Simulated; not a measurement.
# SrMn2As2 (P-3m1): equation of state

Aim: the bulk modulus of SrMn2As2 (P-3m1) from energies at several volumes around the relaxed one, with shape and atoms relaxed at each.

Program: an electronic-structure code. Level of theory: DFT PBE, scalar-relativistic, plane waves, PAW. These are calculated values, not measurements.

## (1) The structure to begin with

The structure is trigonal, space group P-3m1 (No. 164). The conventional cell has a = 4.228 Å, b = 4.228 Å, c = 7.272 Å, α = 90.00°, β = 90.00°, γ = 120.00°. Sr (site symmetry -3m) has 6 As at 3.16 Å as nearest neighbours. Mn (site symmetry 3m) has 4 As at 2.44 to 2.58 Å as nearest neighbours. As (site symmetry 3m) is surrounded by 4 Mn at 2.44 to 2.58 Å and 3 Sr at 3.16 Å.

Coordinates:

```
Sr Mn As
1.0
     4.22825    0.00000    0.00000
    -2.11412    3.66177    0.00000
     0.00000    0.00000    7.27156
Sr Mn As
1 2 2
Direct
  0.00000 0.00000 0.00000
  0.33333 0.66667 0.61115
  0.66667 0.33333 0.38885
  0.33333 0.66667 0.27585
  0.66667 0.33333 0.72415
```

This cell comes from an earlier session at PBE: 22.517 Å³/atom at -0.02 GPa, on a 12×12×6 mesh. The large moments point both ways and cancel.

Volume factors to run: 0.980, 1.020, 0.960, 1.040.

## (2) Volume × 0.980

input.yaml

```yaml
crystal:
  lattice:
    - [4.1998703383, 0.0, 0.0]
    - [-2.0999351691, 3.6371944055, 0.0]
    - [0.0, 0.0, 7.222756068]
  atoms:
    - { symbol: Sr, position: [0.0, 0.0, 9.004e-07] }
    - { symbol: Mn, position: [0.3333333333, 0.6666666667, 0.6111496779], spin: 3.92 }
    - { symbol: Mn, position: [0.6666666667, 0.3333333333, 0.3888499978], spin: -3.92 }
    - { symbol: As, position: [0.3333333333, 0.6666666667, 0.2758482415] }
    - { symbol: As, position: [0.6666666667, 0.3333333333, 0.7241511825] }
basis:
  ecutwfc: 420
  ecutrho_ratio: 4
kpoints:
  mp_grid: { grid: [12, 12, 6] }
hamiltonian:
  xc: pbe
scf:
  occupations: { method: gaussian, width: 0.05 }
output:
  forces: true
  stress: true
  eigenvalues: true
  populations: true
magnetization:
  spin_polarized: true
relax:
  f_tol: 0.01
  max_steps: 40
  cell: { stress_tol: 0.1, fix: [volume] }
```

On the command line:

```sh
dft run input.yaml --threads 2 --pin off --max-ram 5120MiB --backend cpu --events-out ev --progress --plain --runs-dir out
```

Log:

```text
Warning: RAYON_NUM_THREADS=2 ignored (pool sized by the plan → 2); use --threads N
Engine: dft, x86_64-unknown-linux-gnu
Pseudopotentials: kind: paw
Pseudopotential: Sr, paw, valence charge 10, recommended cutoff 420 eV (normal), Sr.paw
Pseudopotential: Mn, paw, valence charge 15, recommended cutoff 420 eV (normal), Mn.paw
Pseudopotential: As, paw, valence charge 15, recommended cutoff 420 eV (normal), As.paw
Functional definition: PBE
  parameter kappa = 0.804
  parameter beta = 0.06672455060314922
  exchange = pbe_x(kappa = kappa, mu = beta*pi^2/3)
  correlation = pbe_c(beta = beta)
Crystal: 5 atoms, lattice volume = 110.333 Å³
Basis set: ecut = 420 eV, 2071 PW (Γ), exchange–correlation on 60×60×100 points (8 copies of the dense FFT grid, shifted against one another)
Bands: 47, of which v1, the nominal top of the filled ones, is band 35 counted from 1 (34 counted from 0)
Symmetry: 6 space group operations
Space group: P3m1 (ITA 156), of the structure as read, at distance tolerance 4.8e-5 Å
Magnetic group: BNS 164.87 (UNI 1317), of the structure as read, at distance tolerance 4.8e-5 Å
k-points: 100 of 864 (time reversal used)
Non-local potential: Sr, projectors of the file, l = 0: 3, l = 1: 2, l = 2: 2
Non-local potential: Mn, projectors of the file, l = 0: 3, l = 1: 2, l = 2: 3, l = 3: 1
Non-local potential: As, projectors of the file, l = 0: 2, l = 1: 2, l = 2: 3, l = 3: 1
PAW form: soft (Blöchl's): semilocal exchange-correlation on the pseudo side does not see the compensation charge
PAW one-centre angular grid: Sr, 110 points (default); XC on 64 Gauss nodes
PAW one-centre angular grid: Mn, 590 points (default); XC on 64 Gauss nodes
PAW one-centre angular grid: As, 590 points (default); XC on 64 Gauss nodes
Initial density: superposition of atomic densities (chi_scale 0.1, normalization cell, long waves kept (reshape's long-wave potential 0.09 eV rms))
Starting moments: Σ|m| = 7.84 μB on 2 of 5 sites
Starting magnetic order: antiferromagnet; an inversion exchanges its spin sublattices: spin-degenerate at every k-point
Initial wavefunctions: pseudopotential atomic-orbital guess
Functional: x = pbe(κ = 0.804, μ = 0.2195149727645171), c = pbe(β = 0.06672455060314922)
SCF iter   1: F=—  HF=-21056.753433 eV  |F-HF|=—  |Δ(HF+E_count)|=         —  Δρ=2.43e-2 (↑2.43e-2 ↓2.43e-2)  dr2=3.68e0  dr2_m=1.37e-1  M=0.000 μB ∫|m|=8.150 μB  β_m=0.30  ethr=3.10e-3  ⟨swp⟩=7.1  Hψ=41851  notcnv=0  defer=41
Mixer restart at iter 1: flushing history
preconditioner: auto → Kerker (q_TF=auto, 2.529 Å⁻¹)  [metal: Δε(μ)=0.002 eV  Ē_g=9.549 eV  σ=0.050 eV  W_gap=0.02  n_scr=34 (ndim 8)  ℏωp=20.0 eV  f_vac=0.000  D(μ)=2.42/eV (n_scr^D=22)]
spin=Collinear: Kerker preconditioning applied to the charge; magnetization (m = ρ↑ − ρ↓) channel mixes plain (no charge-response kernel on spin).
SCF iter   2: F=—  HF=-21056.917570 eV  |F-HF|=—  |Δ(HF+E_count)|=   1.64e-1  Δρ=1.68e-2 (↑1.68e-2 ↓1.68e-2)  dr2=2.26e0  dr2_m=5.00e-2  M=0.000 μB ∫|m|=8.148 μB  β_m=0.62  ethr=3.10e-3  ⟨swp⟩=2.0  Hψ=12106  notcnv=0  defer=1272
SCF iter   3: F=—  HF=-21057.029296 eV  |F-HF|=—  |Δ(HF+E_count)|=   1.12e-1  Δρ=6.54e-3 (↑6.54e-3 ↓6.54e-3)  dr2=2.72e-1  dr2_m=1.24e-3  M=0.000 μB ∫|m|=8.153 μB  β_m=0.61  ethr=3.10e-3  ⟨swp⟩=2.3  Hψ=13605  notcnv=0  defer=1274
SCF iter   4: F=—  HF=-21057.021905 eV  |F-HF|=—  |Δ(HF+E_count)|=         —  Δρ=5.30e-3 (↑5.30e-3 ↓5.30e-3)  dr2=4.93e-2  dr2_m=1.82e-2  M=-0.000 μB ∫|m|=8.082 μB  β_m=0.61  ethr=3.89e-4  ⟨swp⟩=3.8  Hψ=18204  notcnv=0  defer=1244
Mixer restart at iter 4: flushing history
SCF iter   5: F=—  HF=-21057.016618 eV  |F-HF|=—  |Δ(HF+E_count)|=   5.29e-3  Δρ=2.02e-3 (↑2.02e-3 ↓2.02e-3)  dr2=2.60e-2  dr2_m=1.29e-3  M=-0.000 μB ∫|m|=8.093 μB  β_m=0.77  ethr=7.05e-5  ⟨swp⟩=2.2  Hψ=12673  notcnv=0  defer=1210
SCF iter   6: F=—  HF=-21057.016467 eV  |F-HF|=—  |Δ(HF+E_count)|=   1.51e-4  Δρ=2.10e-3 (↑2.10e-3 ↓2.10e-3)  dr2=1.57e-2  dr2_m=9.73e-4  M=-0.000 μB ∫|m|=8.087 μB  β_m=0.71  ethr=3.72e-5  ⟨swp⟩=2.0  Hψ=12520  notcnv=0  defer=1210
SCF iter   7: F=—  HF=-21057.015836 eV  |F-HF|=—  |Δ(HF+E_count)|=   6.32e-4  Δρ=6.62e-4 (↑6.62e-4 ↓6.62e-4)  dr2=3.23e-3  dr2_m=2.21e-4  M=0.000 μB ∫|m|=8.101 μB  β_m=0.85  ethr=2.24e-5  ⟨swp⟩=2.1  Hψ=16972  notcnv=0  defer=1210
SCF iter   8: F=—  HF=-21057.016106 eV  |F-HF|=—  |Δ(HF+E_count)|=   2.70e-4  Δρ=2.67e-4 (↑2.67e-4 ↓2.66e-4)  dr2=3.34e-4  dr2_m=1.66e-5  M=0.000 μB ∫|m|=8.104 μB  β_m=0.93  ethr=4.62e-6  ⟨swp⟩=2.0  Hψ=11630  notcnv=0  defer=1210
SCF iter   9: F=—  HF=-21057.016222 eV  |F-HF|=—  |Δ(HF+E_count)|=   1.16e-4  Δρ=1.06e-4 (↑1.04e-4 ↓1.06e-4)  dr2=5.58e-5  dr2_m=5.19e-6  M=0.000 μB ∫|m|=8.099 μB  β_m=0.81  ethr=4.78e-7  ⟨swp⟩=2.0  Hψ=14598  notcnv=0  defer=1210
SCF iter  10: F=—  HF=-21057.016205 eV  |F-HF|=—  |Δ(HF+E_count)|=   1.75e-5  Δρ=4.38e-5 (↑4.38e-5 ↓4.37e-5)  dr2=1.50e-5  dr2_m=1.84e-7  M=-0.000 μB ∫|m|=8.098 μB  β_m=0.89  ethr=7.98e-8  ⟨swp⟩=2.0  Hψ=14598  notcnv=0  defer=1210
SCF iter  11: F=—  HF=-21057.016207 eV  |F-HF|=—  |Δ(HF+E_count)|=   2.09e-6  Δρ=2.79e-5 (↑2.66e-5 ↓2.79e-5)  dr2=4.56e-6  dr2_m=9.25e-9  M=0.000 μB ∫|m|=8.099 μB  β_m=0.94  ethr=2.14e-8  ⟨swp⟩=2.0  Hψ=14220  notcnv=0  defer=1210
SCF iter  12: F=—  HF=-21057.016207 eV  |F-HF|=—  |Δ(HF+E_count)|=   2.72e-7  Δρ=9.87e-6 (↑9.87e-6 ↓6.83e-6)  dr2=5.39e-7  dr2_m=3.82e-9  M=-0.000 μB ∫|m|=8.099 μB  β_m=0.97  ethr=6.51e-9  ⟨swp⟩=2.0  Hψ=11475  notcnv=0  defer=1210
SCF iter  13: F=—  HF=-21057.016207 eV  |F-HF|=—  |Δ(HF+E_count)|=   3.99e-8  Δρ=9.07e-6 (↑8.91e-6 ↓9.07e-6)  dr2=2.50e-7  dr2_m=1.33e-8  M=0.000 μB ∫|m|=8.099 μB  β_m=0.73  ethr=7.70e-10  ⟨swp⟩=2.0  Hψ=15703  notcnv=0  defer=1210
SCF iter  14: F=—  HF=-21057.016207 eV  |F-HF|=—  |Δ(HF+E_count)|=   3.75e-8  Δρ=2.20e-6 (↑1.58e-6 ↓2.20e-6)  dr2=1.40e-8  dr2_m=2.48e-10  M=0.000 μB ∫|m|=8.099 μB  β_m=0.87  ethr=3.57e-10  ⟨swp⟩=2.0  Hψ=15702  notcnv=0  defer=1210
SCF iter  15: F=-21057.016207 eV  HF=-21057.016207 eV  |F-HF|=6.80e-9  |Δ(HF+E_count)|=   1.04e-8  Δρ=1.32e-6 (↑1.31e-6 ↓1.32e-6)  dr2=9.30e-9  dr2_m=2.95e-11  M=0.000 μB ∫|m|=8.099 μB  ethr=2.01e-11  ⟨swp⟩=9.7  Hψ=41409  notcnv=0
SCF 1 converged in 15 iterations: F = -21057.016207 eV  dr2 = 9.30e-9
relax step   1: F+E_penalty+E_count = -21057.01620699 eV  Δ(F+E_penalty+E_count) = +0.000e0 eV  max|allowed force component| = 4.677e-2 eV/Å  Δτ_max = 0.0000 Å  P = +1.057 GPa  Ω = 110.333 Å³  fix = [volume]  reactions: volume +1.057 GPa  (15 SCF iters, dr2 threshold 1.00e-7 eV, accepted)
[... 14 lines left out ...]
relax step   2: F+E_penalty+E_count = -21057.01645547 eV  Δ(F+E_penalty+E_count) = -2.485e-4 eV  max|allowed force component| = 1.061e-2 eV/Å  Δτ_max = 0.0036 Å  P = +1.032 GPa  Ω = 110.333 Å³  energy of the carried Pulay correction = +4.369e-16 eV  fix = [volume]  reactions: volume +1.032 GPa  (7 SCF iters, dr2 threshold 1.37e-7 eV, accepted)
[... 10 lines left out ...]
relax step   3: F+E_penalty+E_count = -21057.01647061 eV  Δ(F+E_penalty+E_count) = -1.514e-5 eV  max|allowed force component| = 5.673e-4 eV/Å  Δτ_max = 0.0008 Å  P = +1.024 GPa  Ω = 110.333 Å³  energy of the carried Pulay correction = +1.729e-15 eV  fix = [volume]  reactions: volume +1.024 GPa  (7 SCF iters, dr2 threshold 7.03e-9 eV, accepted)
[... 14 lines left out ...]
relax step   4: F+E_penalty+E_count = -21057.01647109 eV  Δ(F+E_penalty+E_count) = -4.782e-7 eV  max|allowed force component| = 5.678e-4 eV/Å  Δτ_max = 0.0000 Å  P = +1.024 GPa  Ω = 110.333 Å³  fix = [volume]  reactions: volume +1.024 GPa  stress off target by 2.12e-4 GPa on what of the cell is left free  SCF on the basis re-selected at this cell (its energy is not comparable with the rows above)  (8 SCF iters)
basis re-selected at this cell: Δ(F+E_penalty+E_count) = -4.782e-7 eV, ΔP = -0.000 GPa vs the last step (what re-selecting the basis moved, of the pressure what is left beyond the Pulay correction that the steps carried, after the strain that the cell walked since its last selection, with what the two solves' SCF thresholds leave and, on support functions, any second-order correction that the steps lacked; it is no measure of the basis error at this ecutwfc). This SCF's stress stands 2.12e-4 GPa from its target on what of the cell is left free (relax.cell.stress_tol is 1.00e-1 GPa) and its largest allowed force component is 5.68e-4 eV/Å (relax.f_tol is 1.00e-2 eV/Å): within both
SCF converged after 8 iterations
Magnetization: 0.0000 μB (35.0000 up, 35.0000 down)
Absolute magnetization: 8.1146 μB (∫|ρ↑−ρ↓|, with the PAW one-centre terms)
Spin contamination: 3.9989 ħ² per cell (⟨S²⟩ above its minimum at these occupations)
Per-site moments (μB) at R_I (Å): [(-2.700157627890122e-8, 1.2935449865363888), (3.5056011419402524, 1.0011055732618768), (-3.5056009504421053, 1.0011057535520929), (0.0074663879556893095, 1.0011055732618768), (-0.007466547671247715, 1.0011057535520929)]
Free energy (F): -21057.016471 eV
Harris-Foulkes:  -21057.016471 eV  (|F-HF|=4.37e-11)
Internal energy: -21057.014993 eV  (E = F + TS)
E sigma→0 (E₀):  -21057.015732 eV
Entropy (-TS):   -0.001479 eV (-0.296 meV/atom)
Fermi energy:    10.608062 eV
--- Per-component energies (eV) ---
  E_band       = -1137.854027
  E_kinetic    = 1057.824032
  E_local      = -9952.574894  (includes V_loc(G=0)·N_el)
  E_nonlocal   = -643.216923
  E_hartree    = 4598.654670
  E_xc         = -557.644934
  E_vxc        = -609.655543  (∫ρ·V_xc dr)
  E_paw        = -8974.104218  (= ΣΔE_a)
  E_vpaw       = -187.540195  (= ΣTr[D̂ρ^β])
  E_aug_tail   = -0.000006  (compensation charges beyond the density's cutoff)
  E_ewald      = -6585.952719
  E_smearing   = -0.001479  (= −TS)
  E_closure    = -0.000000  (closes the sum)
  Σ components = -21057.016471   (vs F -21057.016471, Δ=0.00e0)
--- Forces (eV/Å), atoms counted from 1 ---
  atom   1  Sr    -0.00000000    -0.00000000    -0.00001051
  atom   2  Mn    -0.00000000     0.00000000     0.00056772
  atom   3  Mn     0.00000000    -0.00000000    -0.00055972
  atom   4  As    -0.00000000     0.00000000    -0.00022262
  atom   5  As     0.00000000    -0.00000000     0.00022497
  max |Σ_I F_I| component: 1.61e-7 eV/Å
--- Stress (GPa, compression-positive) ---
        1.024094       0.000000       0.000000
        0.000000       1.024094      -0.000000
        0.000000       0.000000       1.024411
  P = ⅓ Tr σ = 1.0242 GPa (10.242 kbar)
--- Band table (eV; the first three rows and the last of 200) ---
  k-point 0 ↑: bands = ["-70.7362", "-66.8198", "-39.5572", "-39.5572", "-39.3470", "-35.6946", "-35.6208", "-35.6208", "-24.8266", "-24.5711", "-24.5711", "-24.5642", "-24.5630", "-24.5630", "-24.5527", "-24.5516", "-24.5516", "-24.5507", "-24.5507", "-6.9766", "-6.8128", "-6.8128", "-1.1940", "-0.1271", "5.8044", "6.7621", "6.7621", "7.1050", "7.4773", "7.4773", "8.7361", "8.7361", "9.8868", "10.7200", "10.7200", "11.5614", "11.5614", "11.9865", "12.4518", "13.1786", "13.1912", "13.1912", "14.0037", "14.0037", "14.1331", "14.8434", "14.8434"]
[... 3 lines left out ...]
--- Relaxed structure (3 steps of the walk, 3 accepted, 1 SCFs on fresh bases) ---
  F+E_penalty+E_count = -21057.01647109 eV   max|allowed force component| = 5.678e-4 eV/Å   (the final SCF, on the basis selected at the relaxed cell)
  cell:  # Å, volume = 110.3330 Å³
    - [4.19779333515981, -2.885327619463671e-11, 1.3319919855843427e-19]
    - [-2.0988966675549174, 3.635395668099827, -6.659959928000775e-20]
    - [2.2907024316354316e-19, -3.1444960588283767e-30, 7.229905251797243]
  atoms:
    - { symbol: Sr, position: [-7.24114412780984e-23, 4.273847288704594e-34, 2.4351321614293025e-7] }
    - { symbol: Mn, position: [0.3333333333333333, 0.6666666666666666, 0.6109150843313628] }
    - { symbol: Mn, position: [0.6666666666666666, 0.3333333333333333, 0.38908476373568623] }
    - { symbol: As, position: [0.3333333333333333, 0.6666666666666666, 0.2752367431465072] }
    - { symbol: As, position: [0.6666666666666666, 0.3333333333333333, 0.7247631653732276] }
--- Löwdin populations: 5 sites ---
  site symbol       q [e]    m [muB]
     0     Sr      8.4271     0.0000
     1     Mn     14.2522     3.8759
     2     Mn     14.2522    -3.8759
     3     As     16.1983    -0.0187
     4     As     16.1983     0.0187
  spilling = 0.009598 (of n_electrons = 70.000000)
```

Run time: 2.2 min. Hardware: 2 threads of Intel Xeon 6975P-C (Granite Rapids), shared host; peak memory 1 GiB.

Step by step:

```
step  energy from step 1 (meV/atom)  largest force component (eV/Å)  pressure (GPa)  volume (Å³/atom)
   1                            0.0                           0.047            1.06            22.067
   2                            0.0                           0.011            1.03            22.067
   3                           -0.1                           0.001            1.02            22.067
   4                           -0.1                           0.001            1.02            22.067
```

Step 1 is the start. Step 4 repeats the geometry before it on a plane-wave basis chosen anew for the final cell, which leaves the energy as it was. The run keeps the 6 symmetry operations that it found, so it can't reach a distortion that breaks them.

In short: volume 22.067 Å³/atom, pressure 1.02 GPa, no gap, moments in the atoms' spheres Mn 3.51, -3.51 μB.

[end of part 1 of 4]
